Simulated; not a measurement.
**Mg3Ni2Se5: a trial structure relaxed**

Aim: relax a trial structure of Mg3Ni2Se5 and see where it ends.

Program: an electronic-structure code. Level of theory: DFT PBE, scalar-relativistic, plane waves, PAW. These are calculated values, not measurements.

## Step 1: The system as given

The structure is tetragonal, space group I4/mmm (No. 139). The conventional cell has a = 3.916 Å, b = 3.916 Å, c = 27.693 Å, α = 90.00°, β = 90.00°, γ = 90.00°. Mg (site symmetry 4/mmm) is surrounded by 6 Se at 2.77 Å. Around Mg (site symmetry 4mm) lie 6 Se at 2.77 Å. Ni (site symmetry 4mm) has 6 Se at 2.77 Å in its first shell of neighbours. Around Se (site symmetry 4/mmm) lie 4 Mg at 2.77 Å and 2 Ni at 2.77 Å. Se (site symmetry 4mm) has 4 Ni at 2.77 Å and 2 Mg at 2.77 Å in its first shell of neighbours. Se (site symmetry 4mm) has 5 Mg at 2.77 Å and 1 Ni at 2.77 Å in its first shell of neighbours.

Structure file:

```cif
data_structure
_symmetry_space_group_name_H-M 'P 1'
_symmetry_Int_Tables_number 1
_cell_length_a 14.1206
_cell_length_b 14.1206
_cell_length_c 14.1206
_cell_angle_alpha 164.058
_cell_angle_beta 164.058
_cell_angle_gamma 22.620
_cell_volume 212.37
loop_
_atom_site_label
_atom_site_type_symbol
_atom_site_fract_x
_atom_site_fract_y
_atom_site_fract_z
_atom_site_occupancy
Mg1 Mg 0.50000 0.50000 0.00000 1
Mg2 Mg 0.70000 0.70000 0.00000 1
Mg3 Mg 0.30000 0.30000 0.00000 1
Ni1 Ni 0.90000 0.90000 0.00000 1
Ni2 Ni 0.10000 0.10000 0.00000 1
Se1 Se 0.00000 0.00000 0.00000 1
Se2 Se 0.60000 0.60000 0.00000 1
Se3 Se 0.20000 0.20000 0.00000 1
Se4 Se 0.80000 0.80000 0.00000 1
Se5 Se 0.40000 0.40000 0.00000 1
```

The start is an ordering of an alloy on its end members' structure types: elements ordered on the sites of the MgSe type, Ni/Mg on Mg (I4/mmm, No. 139).

## Step 2: A first look at the guess

Contents of input.yaml:

```yaml
crystal:
  lattice:
    - [-1.95816979, 1.95816979, 13.84635138]
    - [1.95816979, -1.95816979, 13.84635138]
    - [1.95816979, 1.95816979, -13.84635138]
  atoms:
    - { symbol: Mg, position: [0.5, 0.5, 0.0] }
    - { symbol: Mg, position: [0.7, 0.7, 0.0] }
    - { symbol: Mg, position: [0.3, 0.3, 0.0] }
    - { symbol: Ni, position: [0.9, 0.9, 0.0], spin: 2.0 }
    - { symbol: Ni, position: [0.1, 0.1, 0.0], spin: 2.0 }
    - { symbol: Se, position: [0.0, 0.0, 0.0] }
    - { symbol: Se, position: [0.6, 0.6, 0.0] }
    - { symbol: Se, position: [0.2, 0.2, 0.0] }
    - { symbol: Se, position: [0.8, 0.8, 0.0] }
    - { symbol: Se, position: [0.4, 0.4, 0.0] }
basis:
  ecutwfc: 420
kpoints:
  mp_grid: { grid: [6, 6, 6] }
hamiltonian:
  xc: pbe
scf:
  occupations: { method: gaussian, width: 0.1 }
  lower_state_search: "off"
output:
  forces: true
  stress: true
  eigenvalues: true
  populations: true
magnetization:
  spin_polarized: true
```

The run is started by

```
dft run input.yaml --threads 4 --pin off --max-ram 8192MiB --backend cpu --events-out ev --progress --plain --runs-dir out
```

Output (excerpt; [...] marks lines left out):

```text
Warning: RAYON_NUM_THREADS=4 ignored (pool sized by the plan → 4); use --threads N
[...]
Pseudopotentials: kind: paw
Pseudopotential: Mg, paw, valence charge 10, recommended cutoff 420 eV (normal), Mg.paw
Pseudopotential: Ni, paw, valence charge 18, recommended cutoff 420 eV (normal), Ni.paw
Pseudopotential: Se, paw, valence charge 16, recommended cutoff 420 eV (normal), Se.paw
Functional definition: PBE
[...]
Crystal: 10 atoms, lattice volume = 212.371 Å³
Basis set: ecut = 420 eV, 4195 PW (Γ), FFT grids on a1+a3, a2+a3, a3, exchange–correlation on 54×54×192 points (8 copies of the dense FFT grid, shifted against one another)
Bands: 90, of which v1, the nominal top of the filled ones, is band 73 counted from 1 (72 counted from 0)
[...]
  atom   7  Se     0.00000000     0.00000000    -0.06008677
  atom   8  Se     0.00000000    -0.00000000    -0.59867666
[...]
--- Stress (GPa, compression-positive) ---
       -6.136410       0.000000       0.000000
        0.000000      -6.136410      -0.000000
       -0.000000      -0.000000      -6.738220
  P = ⅓ Tr σ = -6.3370 GPa (-63.370 kbar)
--- Band table (eV; the first three rows and the last of 60) ---
[...]
--- Löwdin populations: 10 sites ---
  site symbol       q [e]    m [muB]
     0     Mg      8.5753    -0.0007
     1     Mg      8.5824     0.0019
     2     Mg      8.5824     0.0019
     3     Ni     17.3501     0.8766
     4     Ni     17.3501     0.8766
     5     Se     16.9990     0.0119
     6     Se     16.7778     0.1276
     7     Se     17.1402     0.0640
     8     Se     17.1402     0.0640
     9     Se     16.7778     0.1276
  spilling = 0.004963 (of n_electrons = 146.000000)
```

Wall time 2.9 min (4 threads of Intel Xeon at 2.50GHz (Skylake/Cascade Lake), shared host); peak memory 1.3 GiB.

By site:

```tsv
atom	moment in the atom's sphere (μB)	Löwdin electrons
Mg1	0.00	8.58
Mg2	0.00	8.58
Mg3	0.00	8.58
Ni4	0.89	17.35
Ni5	0.89	17.35
Se6	0.01	17.00
Se7	0.08	16.78
Se8	0.04	17.14
Se9	0.04	17.14
Se10	0.08	16.78
```

The Löwdin counts miss 0.72 of the 146 electrons, which the atomic orbitals do not span, so they are no charges.

From the probe: pressure -6.3 GPa, largest force 0.60 eV/Å, gap on this mesh none (metal). A cheap, loose relaxation comes first.

[end of part 1 of 3]
